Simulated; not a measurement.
# MnCu3: a trial structure relaxed, part 2 of 2

Where does MnCu3 go from the start given, A15 type (Pm-3n, No. 223)?

DFT PBE, scalar-relativistic, plane waves, PAW. The steps go on from the part before.

## Step 3: Full relaxation

input.yaml reads:

```yaml
crystal:
  lattice:
    - [4.6573609367, 0.0, 0.0]
    - [0.0, 4.6573609367, 0.0]
    - [0.0, 0.0, 4.6573609367]
  atoms:
    - { symbol: Mn, position: [0.0, 0.0, 0.0], spin: 4.02 }
    - { symbol: Mn, position: [0.5, 0.5, 0.5], spin: 4.02 }
    - { symbol: Cu, position: [0.0, 0.5, 0.25], spin: 0.12 }
    - { symbol: Cu, position: [0.0, 0.5, 0.75], spin: 0.12 }
    - { symbol: Cu, position: [0.25, 0.0, 0.5], spin: 0.12 }
    - { symbol: Cu, position: [0.75, 0.0, 0.5], spin: 0.12 }
    - { symbol: Cu, position: [0.5, 0.75, 0.0], spin: 0.12 }
    - { symbol: Cu, position: [0.5, 0.25, 0.0], spin: 0.12 }
basis:
  ecutwfc: 420
kpoints:
  mp_grid: { grid: [8, 8, 8] }
hamiltonian:
  xc: pbe
scf:
  occupations: { method: gaussian, width: 0.1 }
output:
  forces: true
  stress: true
  eigenvalues: true
  populations: true
magnetization:
  spin_polarized: true
relax:
  adjacent_minimum: "off"
  f_tol: 0.01
  max_steps: 80
  cell: { stress_tol: 0.05 }
```

Launch:

```sh
$ dft run input.yaml --threads 1 --pin off --max-ram 2560MiB --backend cpu --events-out ev --progress --plain --runs-dir out
```

The program printed:

```text
Warning: RAYON_NUM_THREADS=1 ignored (pool sized by the plan → 1); use --threads N
Engine: dft, x86_64-unknown-linux-gnu
Pseudopotentials: kind: paw
Pseudopotential: Mn, paw, valence charge 15, recommended cutoff 420 eV (normal), Mn.paw
Pseudopotential: Cu, paw, valence charge 19, recommended cutoff 420 eV (normal), Cu.paw
Functional definition: PBE
  parameter kappa = 0.804
  parameter beta = 0.06672455060314922
  exchange = pbe_x(kappa = kappa, mu = beta*pi^2/3)
  correlation = pbe_c(beta = beta)
Crystal: 8 atoms, lattice volume = 101.023 Å³
Basis set: ecut = 420 eV, 1935 PW (Γ), exchange–correlation on 64×64×64 points (8 copies of the dense FFT grid, shifted against one another)
Bands: 92, of which v1, the nominal top of the filled ones, is band 72 counted from 1 (71 counted from 0)
Symmetry: 48 space group operations
Space group: Pm-3n (ITA 223), of the structure as read, at distance tolerance 4.7e-5 Å
Magnetic group: BNS 223.104 (UNI 1606), of the structure as read, at distance tolerance 4.7e-5 Å
k-points: 35 of 512
Non-local potential: Mn, projectors of the file, l = 0: 3, l = 1: 2, l = 2: 3, l = 3: 1
Non-local potential: Cu, projectors of the file, l = 0: 3, l = 1: 2, l = 2: 3, l = 3: 1
PAW form: soft (Blöchl's): semilocal exchange-correlation on the pseudo side does not see the compensation charge
PAW one-centre angular grid: Mn, 590 points (default); XC on 64 Gauss nodes
PAW one-centre angular grid: Cu, 590 points (default); XC on 64 Gauss nodes
Initial density: superposition of atomic densities (chi_scale 0.1, normalization cell)
Starting moments: Σ|m| = 8.76 μB on 8 of 8 sites
Initial wavefunctions: pseudopotential atomic-orbital guess
Functional: x = pbe(κ = 0.804, μ = 0.2195149727645171), c = pbe(β = 0.06672455060314922)
SCF iter   1: F=—  HF=-47553.970229 eV  |F-HF|=—  |Δ(HF+E_count)|=         —  Δρ=1.65e-1 (↑1.27e-1 ↓1.65e-1)  dr2=5.96e1  dr2_m=3.67e-1  M=8.026 μB ∫|m|=8.284 μB  β_m=0.30  ethr=3.10e-3  ⟨swp⟩=4.5  Hψ=19069  notcnv=0  defer=161
Mixer restart at iter 1: flushing history
preconditioner: auto → Kerker (q_TF=auto, 2.894 Å⁻¹)  [metal: Δε(μ)=0.009 eV  Ē_g=8.324 eV  σ=0.100 eV  W_gap=0.05  n_scr=32 (ndim 8)  ℏωp=33.0 eV  f_vac=0.000  D(μ)=3.15/eV (n_scr^D=26)]
spin=Collinear: Kerker preconditioning applied to the charge; magnetization (m = ρ↑ − ρ↓) channel mixes plain (no charge-response kernel on spin).
SCF iter   2: F=—  HF=-47549.250474 eV  |F-HF|=—  |Δ(HF+E_count)|=    4.72e0  Δρ=2.17e-2 (↑1.95e-2 ↓2.17e-2)  dr2=1.10e0  dr2_m=1.02e-1  M=7.992 μB ∫|m|=8.414 μB  β_m=0.30  ethr=3.10e-3  ⟨swp⟩=3.0  Hψ=13800  notcnv=0  defer=701
SCF iter   3: F=—  HF=-47548.292077 eV  |F-HF|=—  |Δ(HF+E_count)|=   9.58e-1  Δρ=3.52e-2 (↑1.87e-2 ↓3.52e-2)  dr2=3.02e0  dr2_m=9.11e-2  M=8.000 μB ∫|m|=8.500 μB  β_m=0.44  ethr=7.66e-4  ⟨swp⟩=3.0  Hψ=11656  notcnv=0  defer=715
SCF iter   4: F=—  HF=-47547.621808 eV  |F-HF|=—  |Δ(HF+E_count)|=   6.70e-1  Δρ=7.98e-3 (↑7.98e-3 ↓6.53e-3)  dr2=1.80e-1  dr2_m=7.16e-3  M=7.968 μB ∫|m|=8.657 μB  β_m=0.71  ethr=7.66e-4  ⟨swp⟩=2.1  Hψ=9940  notcnv=0  defer=715
SCF iter   5: F=—  HF=-47547.745761 eV  |F-HF|=—  |Δ(HF+E_count)|=         —  Δρ=7.78e-3 (↑7.78e-3 ↓7.75e-3)  dr2=9.39e-2  dr2_m=5.97e-3  M=7.967 μB ∫|m|=8.707 μB  β_m=0.71  ethr=1.25e-4  ⟨swp⟩=2.0  Hψ=10906  notcnv=0  defer=713
Mixer restart at iter 5: flushing history
SCF iter   6: F=—  HF=-47547.770182 eV  |F-HF|=—  |Δ(HF+E_count)|=   2.44e-2  Δρ=3.99e-3 (↑3.12e-3 ↓3.99e-3)  dr2=2.81e-2  dr2_m=3.48e-4  M=7.960 μB ∫|m|=8.714 μB  β_m=0.63  ethr=6.52e-5  ⟨swp⟩=2.6  Hψ=11554  notcnv=0  defer=713
SCF iter   7: F=—  HF=-47547.758027 eV  |F-HF|=—  |Δ(HF+E_count)|=   1.22e-2  Δρ=5.57e-3 (↑4.46e-3 ↓5.57e-3)  dr2=5.55e-2  dr2_m=8.86e-4  M=7.961 μB ∫|m|=8.724 μB  β_m=0.58  ethr=1.95e-5  ⟨swp⟩=2.0  Hψ=12167  notcnv=0  defer=713
SCF iter   8: F=—  HF=-47547.752935 eV  |F-HF|=—  |Δ(HF+E_count)|=   5.09e-3  Δρ=2.14e-3 (↑2.14e-3 ↓1.54e-3)  dr2=5.36e-3  dr2_m=8.32e-4  M=7.964 μB ∫|m|=8.736 μB  β_m=0.50  ethr=1.95e-5  ⟨swp⟩=2.1  Hψ=10174  notcnv=0  defer=713
SCF iter   9: F=—  HF=-47547.750699 eV  |F-HF|=—  |Δ(HF+E_count)|=   2.24e-3  Δρ=4.04e-4 (↑4.04e-4 ↓3.11e-4)  dr2=1.88e-4  dr2_m=6.15e-5  M=7.962 μB ∫|m|=8.736 μB  β_m=0.74  ethr=3.72e-6  ⟨swp⟩=2.0  Hψ=9615  notcnv=0  defer=713
SCF iter  10: F=—  HF=-47547.750837 eV  |F-HF|=—  |Δ(HF+E_count)|=   1.38e-4  Δρ=1.77e-4 (↑1.77e-4 ↓9.48e-5)  dr2=3.31e-5  dr2_m=7.99e-6  M=7.961 μB ∫|m|=8.737 μB  β_m=0.87  ethr=1.31e-7  ⟨swp⟩=2.0  Hψ=9471  notcnv=0  defer=713
SCF iter  11: F=—  HF=-47547.750716 eV  |F-HF|=—  |Δ(HF+E_count)|=   1.21e-4  Δρ=3.14e-5 (↑3.07e-5 ↓3.14e-5)  dr2=2.58e-6  dr2_m=2.23e-7  M=7.961 μB ∫|m|=8.737 μB  β_m=0.94  ethr=2.30e-8  ⟨swp⟩=2.0  Hψ=9621  notcnv=0  defer=713
SCF iter  12: F=—  HF=-47547.750716 eV  |F-HF|=—  |Δ(HF+E_count)|=   1.54e-7  Δρ=8.97e-6 (↑8.97e-6 ↓8.92e-6)  dr2=2.41e-7  dr2_m=1.58e-9  M=7.961 μB ∫|m|=8.738 μB  β_m=0.97  ethr=1.79e-9  ⟨swp⟩=2.2  Hψ=8789  notcnv=0  defer=713
SCF iter  13: F=—  HF=-47547.750716 eV  |F-HF|=—  |Δ(HF+E_count)|=   4.08e-8  Δρ=6.04e-6 (↑3.19e-6 ↓6.04e-6)  dr2=7.51e-8  dr2_m=2.61e-9  M=7.961 μB ∫|m|=8.738 μB  β_m=0.98  ethr=1.68e-10  ⟨swp⟩=1.9  Hψ=8577  notcnv=0  defer=713
SCF iter  14: F=-47547.750716 eV  HF=-47547.750716 eV  |F-HF|=9.09e-10  |Δ(HF+E_count)|=   1.42e-9  Δρ=1.04e-6 (↑7.59e-7 ↓1.04e-6)  dr2=1.74e-9  dr2_m=8.12e-11  M=7.961 μB ∫|m|=8.738 μB  ethr=5.22e-11  ⟨swp⟩=7.7  Hψ=28449  notcnv=0
SCF 1 converged in 14 iterations: F = -47547.750716 eV  dr2 = 1.74e-9
relax step   1: F+E_penalty+E_count = -47547.75071582 eV  Δ(F+E_penalty+E_count) = +0.000e0 eV  max|allowed force component| = 4.626e-17 eV/Å  Δτ_max = 0.0000 Å  P = +1.453 GPa  Ω = 101.023 Å³  (14 SCF iters, dr2 threshold 1.00e-7 eV, accepted)
[... 17 lines left out ...]
relax step   2: F+E_penalty+E_count = -47547.75458398 eV  Δ(F+E_penalty+E_count) = -3.868e-3 eV  max|allowed force component| = 1.099e-16 eV/Å  Δτ_max = 0.0000 Å  P = +0.561 GPa  Ω = 101.705 Å³  energy of the carried Pulay correction = -4.088e-4 eV  (9 SCF iters, dr2 threshold 8.00e-7 eV, accepted)
[... 13 lines left out ...]
relax step   3: F+E_penalty+E_count = -47547.75509827 eV  Δ(F+E_penalty+E_count) = -5.143e-4 eV  max|allowed force component| = 4.930e-17 eV/Å  Δτ_max = 0.0000 Å  P = +0.012 GPa  Ω = 102.139 Å³  energy of the carried Pulay correction = -6.672e-4 eV  (7 SCF iters, dr2 threshold 7.86e-7 eV, accepted)
[... 14 lines left out ...]
relax step   4: F+E_penalty+E_count = -47547.75572907 eV  Δ(F+E_penalty+E_count) = -6.308e-4 eV  max|allowed force component| = 4.915e-17 eV/Å  Δτ_max = 0.0000 Å  P = +0.007 GPa  Ω = 102.139 Å³  stress off target by 7.25e-3 GPa  SCF on the basis re-selected at this cell (its energy is not comparable with the rows above)  (9 SCF iters)
basis re-selected at this cell: Δ(F+E_penalty+E_count) = -6.308e-4 eV, ΔP = -0.005 GPa vs the last step (what re-selecting the basis moved, of the pressure what is left beyond the Pulay correction that the steps carried, after the strain that the cell walked since its last selection, with what the two solves' SCF thresholds leave and, on support functions, any second-order correction that the steps lacked; it is no measure of the basis error at this ecutwfc). This SCF's stress stands 7.25e-3 GPa from its target on what of the cell is left free (relax.cell.stress_tol is 5.00e-2 GPa) and its largest allowed force component is 4.92e-17 eV/Å (relax.f_tol is 1.00e-2 eV/Å): within both
SCF converged after 9 iterations
Magnetization: 7.9676 μB (75.9838 up, 68.0162 down)
Absolute magnetization: 8.7818 μB (∫|ρ↑−ρ↓|, with the PAW one-centre terms)
Spin contamination: 0.4126 ħ² per cell (⟨S²⟩ above its minimum at these occupations)
Per-site moments (μB) at R_I (Å): [(3.638244112583273, 1.077902646365176), (3.6382441125832687, 1.077902646365176), (0.10221833439767629, 0.96410543615978), (0.10221833439767616, 0.96410543615978), (0.10221833439767648, 0.96410543615978), (0.10221833439767591, 0.96410543615978), (0.10221833439767679, 0.96410543615978), (0.10221833439767677, 0.96410543615978)]
Free energy (F): -47547.755729 eV
Harris-Foulkes:  -47547.755729 eV  (|F-HF|=3.64e-11)
Internal energy: -47547.748350 eV  (E = F + TS)
E sigma→0 (E₀):  -47547.752039 eV
Entropy (-TS):   -0.007379 eV (-0.922 meV/atom)
Fermi energy:    16.033521 eV
--- Per-component energies (eV) ---
  E_band       = -2726.569478
  E_kinetic    = 2400.154851
  E_local      = -28965.591212  (includes V_loc(G=0)·N_el)
  E_nonlocal   = 2825.272560
  E_hartree    = 12650.016785
  E_xc         = -761.993408
  E_vxc        = -980.702781  (∫ρ·V_xc dr)
  E_paw        = -12577.282674  (= ΣΔE_a)
  E_vpaw       = -3305.737952  (= ΣTr[D̂ρ^β])
  E_aug_tail   = 0.001589  (compensation charges beyond the density's cutoff)
  E_ewald      = -23118.326841
  E_smearing   = -0.007379  (= −TS)
  E_closure    = 0.000000  (closes the sum)
  Σ components = -47547.755729   (vs F -47547.755729, Δ=0.00e0)
--- Forces (eV/Å), atoms counted from 1 ---
  atom   1  Mn     0.00000000    -0.00000000     0.00000000
  atom   2  Mn     0.00000000    -0.00000000    -0.00000000
  atom   3  Cu    -0.00000000     0.00000000    -0.00000000
  atom   4  Cu     0.00000000    -0.00000000    -0.00000000
  atom   5  Cu     0.00000000    -0.00000000     0.00000000
  atom   6  Cu    -0.00000000     0.00000000    -0.00000000
  atom   7  Cu    -0.00000000    -0.00000000    -0.00000000
  atom   8  Cu     0.00000000     0.00000000     0.00000000
  max |Σ_I F_I| component: 5.55e-17 eV/Å
--- Stress (GPa, compression-positive) ---
        0.007249      -0.000000      -0.000000
       -0.000000       0.007249       0.000000
       -0.000000       0.000000       0.007249
  P = ⅓ Tr σ = 0.0072 GPa (0.072 kbar)
--- Band table (eV; the first three rows and the last of 70) ---
  k-point 0 ↑: bands = ["-96.9554", "-96.9529", "-96.9529", "-96.9380", "-96.9380", "-96.9380", "-65.2197", "-65.2196", "-54.4256", "-54.4256", "-54.4182", "-54.3074", "-54.3074", "-54.3074", "-54.2901", "-54.2901", "-54.2901", "-54.2868", "-54.2868", "-54.2868", "-54.2819", "-54.2819", "-54.2819", "-54.2717", "-54.2717", "-54.2717", "-33.9658", "-33.9658", "-33.9658", "-33.9646", "-33.9646", "-33.9646", "6.8896", "10.6092", "10.6092", "11.3936", "11.6832", "11.6832", "11.6832", "11.7424", "11.9522", "11.9522", "11.9522", "12.1067", "12.1067", "12.1067", "12.3691", "12.3691", "12.3692", "12.5688", "12.5688", "12.6841", "12.6841", "12.6841", "13.2355", "13.2355", "13.2355", "13.3599", "13.3599", "13.3599", "13.4729", "13.4729", "13.4729", "13.6199", "13.6199", "14.0628", "14.0628", "14.0830", "14.0830", "14.0830", "14.2855", "14.2855", "14.2855", "15.5246", "15.5246", "15.5246", "17.2514", "17.4168", "17.4168", "22.0662", "22.0662", "22.2856", "22.2856", "22.2856", "23.3613", "23.3613", "23.3613", "23.4969", "23.4969", "23.4969", "25.8227", "28.5177"]
[... 3 lines left out ...]
--- Relaxed structure (3 steps of the walk, 3 accepted, 1 SCFs on fresh bases) ---
  F+E_penalty+E_count = -47547.75572907 eV   max|allowed force component| = 4.915e-17 eV/Å   (the final SCF, on the basis selected at the relaxed cell)
  cell:  # Å, volume = 102.1390 Å³
    - [4.67445059956257, -9.679804147571263e-35, 3.851859888774472e-34]
    - [-9.679804147571263e-35, 4.67445059956257, 0.0]
    - [6.419766481290785e-34, 0.0, 4.67445059956257]
  atoms:
    - { symbol: Mn, position: [2.999124982842339e-35, -6.057478645776775e-38, -4.038319097184478e-36] }
    - { symbol: Mn, position: [0.5, 0.5, 0.5] }
    - { symbol: Cu, position: [-1.6530186171141803e-35, 0.5, 0.25] }
    - { symbol: Cu, position: [-2.6868283059934064e-35, 0.5, 0.75] }
    - { symbol: Cu, position: [0.25, -6.76889586006405e-35, 0.5] }
    - { symbol: Cu, position: [0.75, 3.569201028728214e-35, 0.5] }
    - { symbol: Cu, position: [0.5, 0.75, 3.715253569409721e-36] }
    - { symbol: Cu, position: [0.5, 0.25, 8.022793939739833e-36] }
--- Löwdin populations: 8 sites ---
  site symbol       q [e]    m [muB]
     0     Mn     14.6933     3.9111
     1     Mn     14.6933     3.9111
     2     Cu     18.8476     0.0728
     3     Cu     18.8476     0.0728
     4     Cu     18.8476     0.0728
     5     Cu     18.8476     0.0728
     6     Cu     18.8476     0.0728
     7     Cu     18.8476     0.0728
  spilling = 0.010610 (of n_electrons = 144.000000)
```

It took 2.1 min on 1 thread of Intel Xeon 6975P-C (Granite Rapids), shared host; peak memory 0.8 GiB.

Step by step:

| step | E - E(step 1) (eV/cell) | largest force component (eV/Å) | pressure (GPa) | volume (Å³) |
| --- | --- | --- | --- | --- |
| 1 | 0.0000 | 0.0000 | 1.45 | 101.02 |
| 2 | -0.0039 | 0.0000 | 0.56 | 101.71 |
| 3 | -0.0044 | 0.0000 | 0.01 | 102.14 |
| 4 | -0.0050 | 0.0000 | 0.01 | 102.14 |

Step 1 is the start. Step 4 repeats the geometry before it on a plane-wave basis chosen anew for that cell, so its energy need not be comparable with the rows above.

|  | before | after | change |
| --- | --- | --- | --- |
| a (Å) | 4.657 | 4.674 | +0.4 % |
| b (Å) | 4.657 | 4.674 | +0.4 % |
| c (Å) | 4.657 | 4.674 | +0.4 % |
| volume (Å³/atom) | 12.63 | 12.77 | +1.1 % |
| shortest distance (Å) | 2.329 | 2.337 | +0.4 % |
| space group (0.01 Å) | Pm-3n | Pm-3n | same |

Forces and stress were held to the start's 48 operations: a distortion of lower symmetry was not tested.

Per atom:

```
atom  moment in the atom's sphere (μB)  Löwdin electrons
 Mn1                              3.64             14.69
 Mn2                              3.64             14.69
 Cu3                              0.10             18.85
 Cu4                              0.10             18.85
 Cu5                              0.10             18.85
 Cu6                              0.10             18.85
 Cu7                              0.10             18.85
 Cu8                              0.10             18.85
```

The Löwdin counts miss 1.53 of the 144 electrons, which the atomic orbitals do not span, so they are no charges.

## Step 4: Variant: dr2_threshold 1.0e-05

input.yaml, as its differences from that of step 3:

```diff
@@ -2,5 +2,5 @@
   lattice:
-    - [4.6573609367, 0.0, 0.0]
-    - [0.0, 4.6573609367, 0.0]
-    - [0.0, 0.0, 4.6573609367]
+    - [4.6744505996, 0.0, 0.0]
+    - [0.0, 4.6744505996, 0.0]
+    - [0.0, 0.0, 4.6744505996]
   atoms:
@@ -22,13 +22,8 @@
   occupations: { method: gaussian, width: 0.1 }
+  convergence: { dr2_threshold: 1.0e-05 }
 output:
   forces: true
+  eigenvalues: true
   stress: true
-  eigenvalues: true
-  populations: true
 magnetization:
   spin_polarized: true
-relax:
-  adjacent_minimum: "off"
-  f_tol: 0.01
-  max_steps: 80
-  cell: { stress_tol: 0.05 }
```

Launch:

```sh
$ dft run input.yaml --threads 1 --pin off --max-ram 2560MiB --backend cpu --events-out ev --progress --plain --runs-dir out
```

The program printed, cut to the lines that bear on the results:

```text
Warning: scf.convergence.dr2_threshold = 1e-5 eV is looser than this run's default, which is 1e-7 eV or tighter. The error in the forces grows as the threshold's square root, so leave the key out unless less accurate forces are enough
Warning: output.stress: scf.convergence.dr2_threshold = 1e-5 eV is looser than the 8e-10 eV advised for a printed stress (1e-10 eV for each atom of the cell: 8). What an SCF threshold leaves in a stress goes as its square root, and in the free energy as the threshold itself, and one [...]
Warning: RAYON_NUM_THREADS=1 ignored (pool sized by the plan → 1); use --threads N
[...]
[... 4 set-up lines as earlier in the session ...]
[...]
Crystal: 8 atoms, lattice volume = 102.139 Å³
Basis set: ecut = 420 eV, 2007 PW (Γ), exchange–correlation on 64×64×64 points (8 copies of the dense FFT grid, shifted against one another)
Bands: 92, of which v1, the nominal top of the filled ones, is band 72 counted from 1 (71 counted from 0)
[...]
SCF converged after 10 iterations
Magnetization: 7.9675 μB (75.9838 up, 68.0162 down)
Absolute magnetization: 8.7817 μB (∫|ρ↑−ρ↓|, with the PAW one-centre terms)
Spin contamination: 0.4126 ħ² per cell (⟨S²⟩ above its minimum at these occupations)
[...]
Free energy (F): -47547.755726 eV
[...]
E sigma→0 (E₀):  -47547.752037 eV
Entropy (-TS):   -0.007378 eV (-0.922 meV/atom)
Fermi energy:    16.033641 eV
[...]
--- Forces (eV/Å), atoms counted from 1 ---
  atom   1  Mn     0.00000000     0.00000000     0.00000000
  atom   2  Mn     0.00000000    -0.00000000    -0.00000000
  atom   3  Cu     0.00000000     0.00000000    -0.00000000
  atom   4  Cu     0.00000000     0.00000000    -0.00000000
  atom   5  Cu    -0.00000000    -0.00000000    -0.00000000
  atom   6  Cu     0.00000000     0.00000000     0.00000000
  atom   7  Cu     0.00000000     0.00000000     0.00000000
  atom   8  Cu    -0.00000000    -0.00000000     0.00000000
[...]
--- Stress (GPa, compression-positive) ---
        0.008461       0.000000       0.000000
        0.000000       0.008461       0.000000
        0.000000       0.000000       0.008461
  P = ⅓ Tr σ = 0.0085 GPa (0.085 kbar)
--- Band table (eV; the first three rows and the last of 70) ---
[...]
```

Wall time 27 s (1 thread of Intel Xeon 6975P-C (Granite Rapids), shared host); peak memory 0.79 GiB.

| run | ending | energy change | pressure (GPa) | gap (eV) | abs. moment (μB) | force (eV/Å) | cycles | time |
| --- | --- | --- | --- | --- | --- | --- | --- | --- |
| step 3 | converged | 0 | 0.0 | 0.00 | 8.78 | 0.00 | - | 2.1 min |
| variant | converged | 0.0 meV/atom | 0.0 | 0.00 | 8.78 | 0.00 | 10 | 27 s |

With the changed convergence setting the energy agrees within 0.5 meV/atom.

## Step 5: Results

What follows sums up all 2 parts. Changes of volume or cell count from the first structure of part 1.

Formation energies count from the elements, computed with the same settings in runs not shown here.

| quantity | value |
| --- | --- |
| cell | a = 4.674 Å, b = 4.674 Å, c = 4.674 Å, α = 90.00°, β = 90.00°, γ = 90.00° |
| space group | Pm-3n (No. 223) |
| volume | 12.77 Å³/atom |
| gap on the mesh | none (metal) |
| formation energy from the elements | +0.127 eV/atom |
| largest moment | 3.64 μB |

What this shows: The space group stayed Pm-3n, and from the first guess the volume went from 12.63 to 12.77 Å³/atom. The formation energy of +0.13 eV/atom is positive, so the elements lie lower than this structure; another structure of the compound can lie lower.
